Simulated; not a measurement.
# Lu2Ta: from a guess to a relaxed structure, part 2 of 3

The task: take a trial cell of Lu2Ta to zero force and stress.

DFT PBE, scalar-relativistic, plane waves, PAW. Earlier steps stand in the parts before.

### Step 3. A loose first relaxation

Contents of input.yaml:

```yaml
crystal:
  lattice:
    - [5.25248678, 0.0, 0.0]
    - [0.0, 5.25248678, 0.0]
    - [0.0, 0.0, 5.25248678]
  atoms:
    - { symbol: Lu, position: [0.75, 0.75, 0.75] }
    - { symbol: Lu, position: [0.25, 0.25, 0.75] }
    - { symbol: Lu, position: [0.25, 0.75, 0.25] }
    - { symbol: Lu, position: [0.75, 0.25, 0.25] }
    - { symbol: Ta, position: [0.0, 0.0, 0.0] }
    - { symbol: Ta, position: [0.5, 0.5, 0.5] }
basis:
  ecutwfc: 420
kpoints:
  mp_grid: { grid: [4, 4, 4] }
hamiltonian:
  xc: pbe
scf:
  occupations: { method: gaussian, width: 0.1 }
  lower_state_search: "off"
output:
  forces: true
  stress: true
  eigenvalues: true
relax:
  adjacent_minimum: "off"
  f_tol: 0.04
  max_steps: 70
  cell: { stress_tol: 0.4 }
```

Command:

```
$ dft run input.yaml --threads 1 --pin off --max-ram 2560MiB --backend cpu --events-out ev --progress --plain --runs-dir out
```

Standard output:

```text
Warning: RAYON_NUM_THREADS=1 ignored (pool sized by the plan → 1); use --threads N
Engine: dft, x86_64-unknown-linux-gnu
Pseudopotentials: kind: paw
Pseudopotential: Lu, paw, valence charge 25, recommended cutoff 420 eV (normal), Lu.paw
Pseudopotential: Ta, paw, valence charge 13, recommended cutoff 420 eV (normal), Ta.paw
Functional definition: PBE
  parameter kappa = 0.804
  parameter beta = 0.06672455060314922
  exchange = pbe_x(kappa = kappa, mu = beta*pi^2/3)
  correlation = pbe_c(beta = beta)
Crystal: 6 atoms, lattice volume = 144.909 Å³
Basis set: ecut = 420 eV, 2897 PW (Γ), exchange–correlation on 72×72×72 points (8 copies of the dense FFT grid, shifted against one another)
Bands: 76, of which v1, the nominal top of the filled ones, is band 63 counted from 1 (62 counted from 0)
Symmetry: 48 space group operations
Space group: Pn-3m (ITA 224), of the structure as read, at distance tolerance 5.3e-5 Å
k-points: 10 of 64
Non-local potential: Lu, projectors of the file, l = 0: 3, l = 1: 2, l = 2: 2, l = 3: 3
Non-local potential: Ta, projectors of the file, l = 0: 3, l = 1: 2, l = 2: 2, l = 3: 1
PAW form: soft (Blöchl's): semilocal exchange-correlation on the pseudo side does not see the compensation charge
PAW one-centre angular grid: Lu, 590 points (default); XC on 64 Gauss nodes
PAW one-centre angular grid: Ta, 590 points (default); XC on 64 Gauss nodes
Initial density: superposition of atomic densities (neutral atoms: chi_scale 0, normalization atom), corrected by the library's trained network
Initial wavefunctions: pseudopotential atomic-orbital guess
Functional: x = pbe(κ = 0.804, μ = 0.2195149727645171), c = pbe(β = 0.06672455060314922)
SCF iter   1: F=—  HF=-78778.858726 eV  |F-HF|=—  |Δ(HF+E_count)|=         —  Δρ=1.99e-2  dr2=1.24e0  ethr=1.77e-3  ⟨swp⟩=6.7  Hψ=3860  notcnv=0  defer=1
preconditioner: auto → Resta (q_TF=auto, 2.665 Å⁻¹)  ε∞=7.9  [insulator: Δε(μ)=0.184 eV  Ē_g=11.879 eV  σ=0.100 eV  W_gap=0.55  n_scr=32 (ndim 8)  ℏωp=31.2 eV  f_vac=0.000  D(μ)=3.76/eV (n_scr^D=26)  ε∞_Penn≈7.9]
SCF iter   2: F=—  HF=-78778.640097 eV  |F-HF|=—  |Δ(HF+E_count)|=   2.19e-1  Δρ=9.53e-3  dr2=2.75e-1  ethr=9.83e-4  ⟨swp⟩=3.7  Hψ=1152  notcnv=0  defer=40
SCF iter   3: F=—  HF=-78778.644286 eV  |F-HF|=—  |Δ(HF+E_count)|=   4.19e-3  Δρ=6.59e-3  dr2=3.83e-2  ethr=2.18e-4  ⟨swp⟩=3.1  Hψ=1465  notcnv=0  defer=40
SCF iter   4: F=—  HF=-78778.582382 eV  |F-HF|=—  |Δ(HF+E_count)|=   6.19e-2  Δρ=1.77e-3  dr2=5.49e-3  ethr=3.04e-5  ⟨swp⟩=3.1  Hψ=2111  notcnv=0  defer=49
SCF iter   5: F=—  HF=-78778.581293 eV  |F-HF|=—  |Δ(HF+E_count)|=   1.09e-3  Δρ=7.08e-4  dr2=1.07e-3  ethr=4.36e-6  ⟨swp⟩=2.2  Hψ=1340  notcnv=0  defer=49
SCF iter   6: F=—  HF=-78778.580979 eV  |F-HF|=—  |Δ(HF+E_count)|=   3.14e-4  Δρ=2.72e-4  dr2=9.49e-5  ethr=8.50e-7  ⟨swp⟩=2.4  Hψ=1340  notcnv=0  defer=49
SCF iter   7: F=—  HF=-78778.580958 eV  |F-HF|=—  |Δ(HF+E_count)|=   2.09e-5  Δρ=7.92e-5  dr2=1.18e-5  ethr=7.53e-8  ⟨swp⟩=3.3  Hψ=1605  notcnv=0  defer=49
SCF iter   8: F=—  HF=-78778.580962 eV  |F-HF|=—  |Δ(HF+E_count)|=   3.85e-6  Δρ=1.65e-5  dr2=5.55e-7  ethr=9.33e-9  ⟨swp⟩=3.2  Hψ=1735  notcnv=0  defer=49
SCF iter   9: F=—  HF=-78778.580962 eV  |F-HF|=—  |Δ(HF+E_count)|=   6.06e-8  Δρ=7.22e-6  dr2=6.88e-8  ethr=7.94e-11  ⟨swp⟩=14.5  Hψ=5161  notcnv=0
SCF iter  10: F=-78778.580962 eV  HF=-78778.580962 eV  |F-HF|=2.18e-10  |Δ(HF+E_count)|=   3.75e-8  Δρ=7.90e-7  dr2=1.10e-9  ethr=5.46e-11  ⟨swp⟩=5.9  Hψ=3576  notcnv=0
SCF 1 converged in 10 iterations: F = -78778.580962 eV  dr2 = 1.10e-9
relax step   1: F+E_penalty+E_count = -78778.58096169 eV  Δ(F+E_penalty+E_count) = +0.000e0 eV  max|allowed force component| = 2.506e-18 eV/Å  Δτ_max = 0.0000 Å  P = +29.796 GPa  Ω = 144.909 Å³  (10 SCF iters, dr2 threshold 1.00e-7 eV, accepted)
Crystal: 6 atoms, lattice volume = 167.152 Å³
Basis set: ecut = 420 eV, 3239 PW (Γ), exchange–correlation on 72×72×72 points (8 copies of the dense FFT grid, shifted against one another)
Initial density: handed on by an earlier stage of this run
Initial wavefunctions: those handed on with the density
iter 1 solved again at ethr=1.12e-3 eV; its pass at ethr=3.10e-3 eV (dr2=1.41e0 eV) is discarded
SCF iter   1: F=—  HF=-78781.731694 eV  |F-HF|=—  |Δ(HF+E_count)|=         —  Δρ=1.78e-2  dr2=1.41e0  ethr=1.12e-3  ⟨swp⟩=2.0  Hψ=5728  notcnv=0
preconditioner: auto → Kerker (q_TF=auto, 2.603 Å⁻¹)  [metal: Δε(μ)=0.125 eV  Ē_g=11.767 eV  σ=0.100 eV  W_gap=0.49  n_scr=56 (ndim 8)  ℏωp=29.0 eV  f_vac=0.000  D(μ)=4.54/eV (n_scr^D=26)]
SCF iter   2: F=—  HF=-78781.498609 eV  |F-HF|=—  |Δ(HF+E_count)|=   2.33e-1  Δρ=6.75e-3  dr2=2.28e-1  ethr=1.12e-3  ⟨swp⟩=4.0  Hψ=1546  notcnv=0
SCF iter   3: F=—  HF=-78781.472683 eV  |F-HF|=—  |Δ(HF+E_count)|=   2.59e-2  Δρ=3.68e-3  dr2=3.02e-2  ethr=1.81e-4  ⟨swp⟩=3.0  Hψ=1600  notcnv=0  defer=23
SCF iter   4: F=—  HF=-78781.451541 eV  |F-HF|=—  |Δ(HF+E_count)|=   2.11e-2  Δρ=2.47e-3  dr2=1.29e-2  ethr=2.39e-5  ⟨swp⟩=3.0  Hψ=1907  notcnv=0  defer=23
SCF iter   5: F=—  HF=-78781.450248 eV  |F-HF|=—  |Δ(HF+E_count)|=   1.29e-3  Δρ=1.50e-3  dr2=4.54e-3  ethr=1.02e-5  ⟨swp⟩=3.3  Hψ=2142  notcnv=0  defer=7
SCF iter   6: F=—  HF=-78781.448877 eV  |F-HF|=—  |Δ(HF+E_count)|=   1.37e-3  Δρ=4.31e-4  dr2=2.57e-4  ethr=3.60e-6  ⟨swp⟩=3.0  Hψ=1612  notcnv=0  defer=7
SCF iter   7: F=—  HF=-78781.449122 eV  |F-HF|=—  |Δ(HF+E_count)|=   2.45e-4  Δρ=2.63e-4  dr2=8.76e-5  ethr=2.04e-7  ⟨swp⟩=3.0  Hψ=1868  notcnv=0  defer=7
SCF iter   8: F=—  HF=-78781.449104 eV  |F-HF|=—  |Δ(HF+E_count)|=   1.80e-5  Δρ=5.16e-5  dr2=3.56e-6  ethr=6.95e-8  ⟨swp⟩=3.6  Hψ=1825  notcnv=0  defer=7
SCF iter   9: F=-78781.449103 eV  HF=-78781.449103 eV  |F-HF|=3.01e-7  |Δ(HF+E_count)|=   9.33e-7  Δρ=1.18e-5  dr2=1.74e-7  ethr=4.76e-10  ⟨swp⟩=16.2  Hψ=5924  notcnv=0
SCF 2 converged in 9 iterations: F = -78781.449103 eV  dr2 = 1.74e-7
relax step   2: F+E_penalty+E_count = -78781.44910256 eV  Δ(F+E_penalty+E_count) = -2.868e0 eV  max|allowed force component| = 2.000e-17 eV/Å  Δτ_max = 0.0000 Å  P = +13.380 GPa  Ω = 167.152 Å³  energy of the carried Pulay correction = -8.442e-3 eV  (9 SCF iters, dr2 threshold 6.00e-7 eV, accepted)
Crystal: 6 atoms, lattice volume = 190.949 Å³
Basis set: ecut = 420 eV, 3743 PW (Γ), exchange–correlation on 72×72×72 points (8 copies of the dense FFT grid, shifted against one another)
iter 1 solved again at ethr=9.13e-4 eV; its pass at ethr=3.10e-3 eV (dr2=1.15e0 eV) is discarded
SCF iter   1: F=—  HF=-78782.899206 eV  |F-HF|=—  |Δ(HF+E_count)|=         —  Δρ=1.43e-2  dr2=1.14e0  ethr=9.13e-4  ⟨swp⟩=1.8  Hψ=5973  notcnv=0
preconditioner: auto → Resta (q_TF=auto, 2.546 Å⁻¹)  ε∞=6.5  [insulator: Δε(μ)=0.104 eV  Ē_g=11.534 eV  σ=0.100 eV  W_gap=0.53  n_scr=56 (ndim 8)  ℏωp=27.1 eV  f_vac=0.000  D(μ)=10.29/eV (n_scr^D=92)  ε∞_Penn≈6.5]
SCF iter   2: F=—  HF=-78782.734399 eV  |F-HF|=—  |Δ(HF+E_count)|=   1.65e-1  Δρ=6.35e-3  dr2=2.49e-1  ethr=9.06e-4  ⟨swp⟩=4.4  Hψ=1528  notcnv=0
preconditioner: auto → Kerker (q_TF=auto, 2.546 Å⁻¹)  [metal: Δε(μ)=0.064 eV  Ē_g=11.348 eV  σ=0.100 eV  W_gap=0.34  n_scr=56 (ndim 8)  ℏωp=27.1 eV  f_vac=0.000  D(μ)=10.39/eV (n_scr^D=92)]
SCF iter   3: F=—  HF=-78782.709628 eV  |F-HF|=—  |Δ(HF+E_count)|=   2.48e-2  Δρ=2.22e-3  dr2=1.40e-2  ethr=1.98e-4  ⟨swp⟩=2.6  Hψ=1318  notcnv=0  defer=8
SCF iter   4: F=—  HF=-78782.689348 eV  |F-HF|=—  |Δ(HF+E_count)|=   2.03e-2  Δρ=1.43e-3  dr2=4.32e-3  ethr=1.11e-5  ⟨swp⟩=3.0  Hψ=1902  notcnv=0  defer=8
SCF iter   5: F=—  HF=-78782.689090 eV  |F-HF|=—  |Δ(HF+E_count)|=   2.57e-4  Δρ=1.06e-3  dr2=2.78e-3  ethr=3.43e-6  ⟨swp⟩=3.3  Hψ=2113  notcnv=0  defer=4
SCF iter   6: F=—  HF=-78782.688667 eV  |F-HF|=—  |Δ(HF+E_count)|=   4.24e-4  Δρ=3.27e-4  dr2=1.68e-4  ethr=2.20e-6  ⟨swp⟩=3.0  Hψ=1392  notcnv=0  defer=4
SCF iter   7: F=—  HF=-78782.688935 eV  |F-HF|=—  |Δ(HF+E_count)|=   2.68e-4  Δρ=7.42e-5  dr2=6.37e-6  ethr=1.33e-7  ⟨swp⟩=3.0  Hψ=1731  notcnv=0  defer=4
SCF iter   8: F=—  HF=-78782.688937 eV  |F-HF|=—  |Δ(HF+E_count)|=   2.04e-6  Δρ=4.56e-5  dr2=4.68e-6  ethr=5.06e-9  ⟨swp⟩=3.0  Hψ=1797  notcnv=0  defer=4
SCF iter   9: F=-78782.688935 eV  HF=-78782.688935 eV  |F-HF|=2.04e-7  |Δ(HF+E_count)|=   1.15e-6  Δρ=9.65e-6  dr2=1.35e-7  ethr=4.76e-10  ⟨swp⟩=13.1  Hψ=5687  notcnv=0
SCF 3 converged in 9 iterations: F = -78782.688935 eV  dr2 = 1.35e-7
relax step   3: F+E_penalty+E_count = -78782.68893529 eV  Δ(F+E_penalty+E_count) = -1.240e0 eV  max|allowed force component| = 1.850e-17 eV/Å  Δτ_max = 0.0000 Å  P = +4.432 GPa  Ω = 190.949 Å³  energy of the carried Pulay correction = -1.625e-2 eV  (9 SCF iters, dr2 threshold 6.00e-7 eV, accepted)
[... 15 lines left out ...]
relax step   4: F+E_penalty+E_count = -78782.92547315 eV  Δ(F+E_penalty+E_count) = -2.365e-1 eV  max|allowed force component| = 5.493e-18 eV/Å  Δτ_max = 0.0000 Å  P = +1.109 GPa  Ω = 205.404 Å³  energy of the carried Pulay correction = -2.048e-2 eV  (10 SCF iters, dr2 threshold 6.00e-7 eV, accepted)
[... 13 lines left out ...]
relax step   5: F+E_penalty+E_count = -78782.94465076 eV  Δ(F+E_penalty+E_count) = -1.918e-2 eV  max|allowed force component| = 6.843e-18 eV/Å  Δτ_max = 0.0000 Å  P = -0.068 GPa  Ω = 211.924 Å³  energy of the carried Pulay correction = -2.228e-2 eV  (8 SCF iters, dr2 threshold 6.00e-7 eV, accepted)
Basis set: ecut = 420 eV, 4139 PW (Γ), exchange–correlation on 80×80×80 points (8 copies of the dense FFT grid, shifted against one another)
Initial wavefunctions: pseudopotential atomic-orbital guess (no wavefunctions were taken with the density)
iter 1 solved again at ethr=1.68e-7 eV; its pass at ethr=3.10e-3 eV (dr2=2.12e-4 eV) is discarded
SCF iter   1: F=—  HF=-78782.987394 eV  |F-HF|=—  |Δ(HF+E_count)|=         —  Δρ=8.81e-4  dr2=1.86e-4  ethr=1.68e-7  ⟨swp⟩=4.7  Hψ=6489  notcnv=0
preconditioner: auto → Kerker (q_TF=auto, 2.502 Å⁻¹)  [metal: Δε(μ)=0.010 eV  Ē_g=5.896 eV  σ=0.100 eV  W_gap=0.06  n_scr=56 (ndim 8)  ℏωp=22.5 eV  f_vac=0.000  D(μ)=11.96/eV (n_scr^D=122)]
SCF iter   2: F=—  HF=-78782.990935 eV  |F-HF|=—  |Δ(HF+E_count)|=   3.54e-3  Δρ=5.25e-4  dr2=1.10e-4  ethr=1.47e-7  ⟨swp⟩=2.0  Hψ=1369  notcnv=0
SCF iter   3: F=—  HF=-78782.992113 eV  |F-HF|=—  |Δ(HF+E_count)|=   1.18e-3  Δρ=1.27e-4  dr2=5.85e-6  ethr=8.72e-8  ⟨swp⟩=3.4  Hψ=1705  notcnv=0
SCF iter   4: F=—  HF=-78782.992134 eV  |F-HF|=—  |Δ(HF+E_count)|=   2.14e-5  Δρ=4.38e-5  dr2=2.27e-6  ethr=4.64e-9  ⟨swp⟩=3.9  Hψ=2139  notcnv=0
SCF iter   5: F=—  HF=-78782.992173 eV  |F-HF|=—  |Δ(HF+E_count)|=   3.92e-5  Δρ=6.97e-6  dr2=1.02e-7  ethr=1.80e-9  ⟨swp⟩=2.3  Hψ=1404  notcnv=0
SCF iter   6: F=—  HF=-78782.992173 eV  |F-HF|=—  |Δ(HF+E_count)|=   1.17e-7  Δρ=3.60e-6  dr2=1.80e-8  ethr=8.06e-11  ⟨swp⟩=3.2  Hψ=1674  notcnv=0
SCF iter   7: F=-78782.992173 eV  HF=-78782.992173 eV  |F-HF|=1.21e-9  |Δ(HF+E_count)|=   2.91e-8  Δρ=9.23e-7  dr2=2.98e-9  ethr=3.05e-12  ⟨swp⟩=9.0  Hψ=4836  notcnv=0
SCF 6 converged in 7 iterations: F = -78782.992173 eV  dr2 = 2.98e-9
relax step   6: F+E_penalty+E_count = -78782.99217330 eV  Δ(F+E_penalty+E_count) = -4.752e-2 eV  max|allowed force component| = 5.590e-18 eV/Å  Δτ_max = 0.0000 Å  P = +0.154 GPa  Ω = 211.924 Å³  stress off target by 1.54e-1 GPa  SCF on the basis re-selected at this cell (its energy is not comparable with the rows above)  (7 SCF iters)
basis re-selected at this cell: Δ(F+E_penalty+E_count) = -4.752e-2 eV, ΔP = +0.222 GPa vs the last step (what re-selecting the basis moved, of the pressure what is left beyond the Pulay correction that the steps carried, after the strain that the cell walked since its last selection, with what the two solves' SCF thresholds leave and, on support functions, any second-order correction that the steps lacked; it is no measure of the basis error at this ecutwfc). The dense FFT grid was sized anew with the basis: this SCF ran on 40×40×40 points, the steps before it on 36×36×36, so part of this shift can come from that change (see relax.cell in the input reference). This SCF's stress stands 1.54e-1 GPa from its target on what of the cell is left free (relax.cell.stress_tol is 4.00e-1 GPa) and its largest allowed force component is 5.59e-18 eV/Å (relax.f_tol is 4.00e-2 eV/Å): within both
SCF converged after 7 iterations
Free energy (F): -78782.992173 eV
Harris-Foulkes:  -78782.992173 eV  (|F-HF|=1.21e-9)
Internal energy: -78782.932348 eV  (E = F + TS)
E sigma→0 (E₀):  -78782.962260 eV
Entropy (-TS):   -0.059826 eV (-9.971 meV/atom)
Fermi energy:    9.467739 eV
--- Per-component energies (eV) ---
  E_band       = -871.692446
  E_kinetic    = 2408.381822
  E_local      = -33337.659809  (includes V_loc(G=0)·N_el)
  E_nonlocal   = 2346.591364
  E_hartree    = 13983.142671
  E_xc         = -1302.804563
  E_vxc        = -1432.301285  (∫ρ·V_xc dr)
  E_paw        = -46294.316083  (= ΣΔE_a)
  E_vpaw       = 1177.009129  (= ΣTr[D̂ρ^β])
  E_aug_tail   = 0.000458  (compensation charges beyond the density's cutoff)
  E_ewald      = -16586.268208
  E_smearing   = -0.059826  (= −TS)
  E_closure    = 0.000000  (closes the sum)
  Σ components = -78782.992173   (vs F -78782.992173, Δ=0.00e0)
--- Forces (eV/Å), atoms counted from 1 ---
  atom   1  Lu     0.00000000    -0.00000000    -0.00000000
  atom   2  Lu     0.00000000     0.00000000    -0.00000000
  atom   3  Lu     0.00000000     0.00000000    -0.00000000
  atom   4  Lu     0.00000000    -0.00000000    -0.00000000
  atom   5  Ta    -0.00000000     0.00000000     0.00000000
  atom   6  Ta     0.00000000    -0.00000000     0.00000000
  max |Σ_I F_I| component: 1.16e-18 eV/Å
--- Stress (GPa, compression-positive) ---
        0.153787       0.000000      -0.000000
        0.000000       0.153787      -0.000000
       -0.000000      -0.000000       0.153787
  P = ⅓ Tr σ = 0.1538 GPa (1.538 kbar)
--- Band table (eV; the first three rows and the last of 10) ---
  k-point 0: bands = ["-57.3740", "-57.3731", "-46.6359", "-46.6359", "-46.6359", "-46.6319", "-24.1567", "-24.1567", "-24.1567", "-24.0567", "-24.0567", "-24.0567", "-17.4230", "-17.3699", "-17.3699", "-17.3346", "-17.3346", "-17.3346", "-17.3261", "-17.3261", "-17.3261", "-17.2266", "-17.2266", "-17.2266", "4.4912", "4.4912", "4.4912", "4.4963", "4.4963", "4.5169", "4.5479", "4.5479", "4.5479", "4.5508", "4.5508", "4.5508", "4.5614", "4.5619", "4.5664", "4.5664", "4.5664", "4.5684", "4.5684", "4.5684", "4.5716", "4.5716", "4.5724", "4.5724", "4.5724", "4.5786", "4.5786", "4.5786", "4.6826", "8.0668", "8.0668", "8.0668", "8.0786", "8.0786", "9.0564", "9.0564", "9.3802", "9.3802", "9.3802", "9.4004", "9.6725", "11.2020", "11.2020", "11.2020", "11.7612", "11.7612", "11.9689", "11.9689", "11.9689", "13.4221", "13.4221", "13.4221"]
  k-point 1: bands = ["-57.3739", "-57.3733", "-46.6359", "-46.6359", "-46.6353", "-46.6325", "-24.1561", "-24.1561", "-24.1424", "-24.0717", "-24.0574", "-24.0574", "-17.3960", "-17.3648", "-17.3618", "-17.3398", "-17.3334", "-17.3333", "-17.3333", "-17.3243", "-17.3243", "-17.2545", "-17.2296", "-17.2296", "4.4940", "4.4956", "4.4956", "4.5001", "4.5039", "4.5165", "4.5404", "4.5417", "4.5417", "4.5429", "4.5502", "4.5502", "4.5625", "4.5628", "4.5650", "4.5671", "4.5671", "4.5676", "4.5684", "4.5684", "4.5700", "4.5711", "4.5720", "4.5720", "4.5722", "4.5765", "4.5770", "4.5770", "5.0364", "7.5763", "8.1954", "8.2692", "8.2831", "8.2837", "8.2837", "8.8767", "9.1508", "9.2048", "9.2048", "9.3984", "10.5137", "11.0345", "11.2421", "11.2421", "11.8273", "11.8513", "11.9086", "12.0753", "12.0753", "12.7011", "12.8673", "12.9418"]
  k-point 2: bands = ["-57.3736", "-57.3736", "-46.6359", "-46.6359", "-46.6339", "-46.6339", "-24.1554", "-24.1554", "-24.1073", "-24.1073", "-24.0581", "-24.0581", "-17.3526", "-17.3526", "-17.3523", "-17.3523", "-17.3325", "-17.3325", "-17.3219", "-17.3219", "-17.3202", "-17.3202", "-17.2328", "-17.2328", "4.5003", "4.5003", "4.5017", "4.5017", "4.5230", "4.5230", "4.5248", "4.5248", "4.5330", "4.5330", "4.5504", "4.5504", "4.5641", "4.5641", "4.5652", "4.5652", "4.5669", "4.5669", "4.5690", "4.5690", "4.5701", "4.5701", "4.5718", "4.5718", "4.5738", "4.5738", "4.5745", "4.5745", "6.0510", "6.0510", "8.5065", "8.5065", "8.5618", "8.5618", "8.6916", "8.6916", "8.8768", "8.8768", "9.1000", "9.1000", "10.5392", "10.5392", "11.0871", "11.0871", "12.1542", "12.1542", "12.1602", "12.1602", "12.3765", "12.3765", "12.6459", "12.6459"]
  k-point 9: bands = ["-57.3740", "-57.3732", "-46.6364", "-46.6364", "-46.6364", "-46.6306", "-24.1572", "-24.1572", "-24.1572", "-24.0564", "-24.0564", "-24.0564", "-17.4257", "-17.3628", "-17.3628", "-17.3628", "-17.3278", "-17.3278", "-17.3223", "-17.3223", "-17.3223", "-17.2298", "-17.2298", "-17.2298", "4.4881", "4.4881", "4.4881", "4.4956", "4.4956", "4.5154", "4.5454", "4.5454", "4.5454", "4.5497", "4.5497", "4.5497", "4.5587", "4.5587", "4.5587", "4.5665", "4.5665", "4.5665", "4.5689", "4.5737", "4.5737", "4.5737", "4.5740", "4.5740", "4.5782", "4.5802", "4.5802", "4.5802", "6.5529", "7.9894", "7.9894", "7.9894", "8.3308", "8.3308", "8.4902", "8.8398", "8.8398", "8.8398", "9.0467", "9.0467", "9.0467", "10.5289", "10.5289", "11.6725", "11.6725", "11.6725", "11.8160", "11.8160", "11.8160", "11.9974", "11.9974", "11.9974"]
--- Relaxed structure (5 steps of the walk, 5 accepted, 1 SCFs on fresh bases) ---
  F+E_penalty+E_count = -78782.99217330 eV   max|allowed force component| = 5.590e-18 eV/Å   (the final SCF, on the basis selected at the relaxed cell)
  cell:  # Å, volume = 211.9239 Å³
    - [5.962018741291225, 8.602487084929652e-33, -1.2839532962581574e-34]
    - [7.575324447923128e-33, 5.962018741291225, 0.0]
    - [-6.29137115166497e-33, 0.0, 5.962018741291225]
  atoms:
    - { symbol: Lu, position: [0.7500000000000001, 0.7500000000000001, 0.7500000000000001] }
    - { symbol: Lu, position: [0.25, 0.25, 0.7500000000000001] }
    - { symbol: Lu, position: [0.25, 0.7500000000000001, 0.25] }
    - { symbol: Lu, position: [0.7500000000000001, 0.25, 0.25] }
    - { symbol: Ta, position: [2.9619193882195873e-34, 9.895637109975872e-35, 3.8210718399890766e-35] }
    - { symbol: Ta, position: [0.5, 0.5, 0.5] }
```

Wall time 81 s (1 thread of Intel Xeon at 2.70GHz, shared host); peak memory 0.53 GiB.

Relaxation path:

```csv
step,E - E(step 1) (eV/cell),largest force component (eV/Å),pressure (GPa),volume (Å³)
1,0.0000,0.0000,29.80,144.91
2,-2.8681,0.0000,13.38,167.15
3,-4.1080,0.0000,4.43,190.95
4,-4.3445,0.0000,1.11,205.40
5,-4.3637,0.0000,-0.07,211.92
6,-4.4112,0.0000,0.15,211.92
```

Step 1 is the start. Step 6 repeats the geometry before it on a plane-wave basis chosen anew for that cell, so its energy need not be comparable with the rows above.

|  | before | after | change |
| --- | --- | --- | --- |
| a (Å) | 5.252 | 5.962 | +13.5 % |
| b (Å) | 5.252 | 5.962 | +13.5 % |
| c (Å) | 5.252 | 5.962 | +13.5 % |
| volume (Å³/atom) | 24.15 | 35.32 | +46.2 % |
| shortest distance (Å) | 2.274 | 2.582 | +13.5 % |
| space group (0.01 Å) | Pn-3m | Pn-3m | same |

Forces and stress were held to the start's 48 operations: a distortion of lower symmetry was not tested.

[end of part 2 of 3]
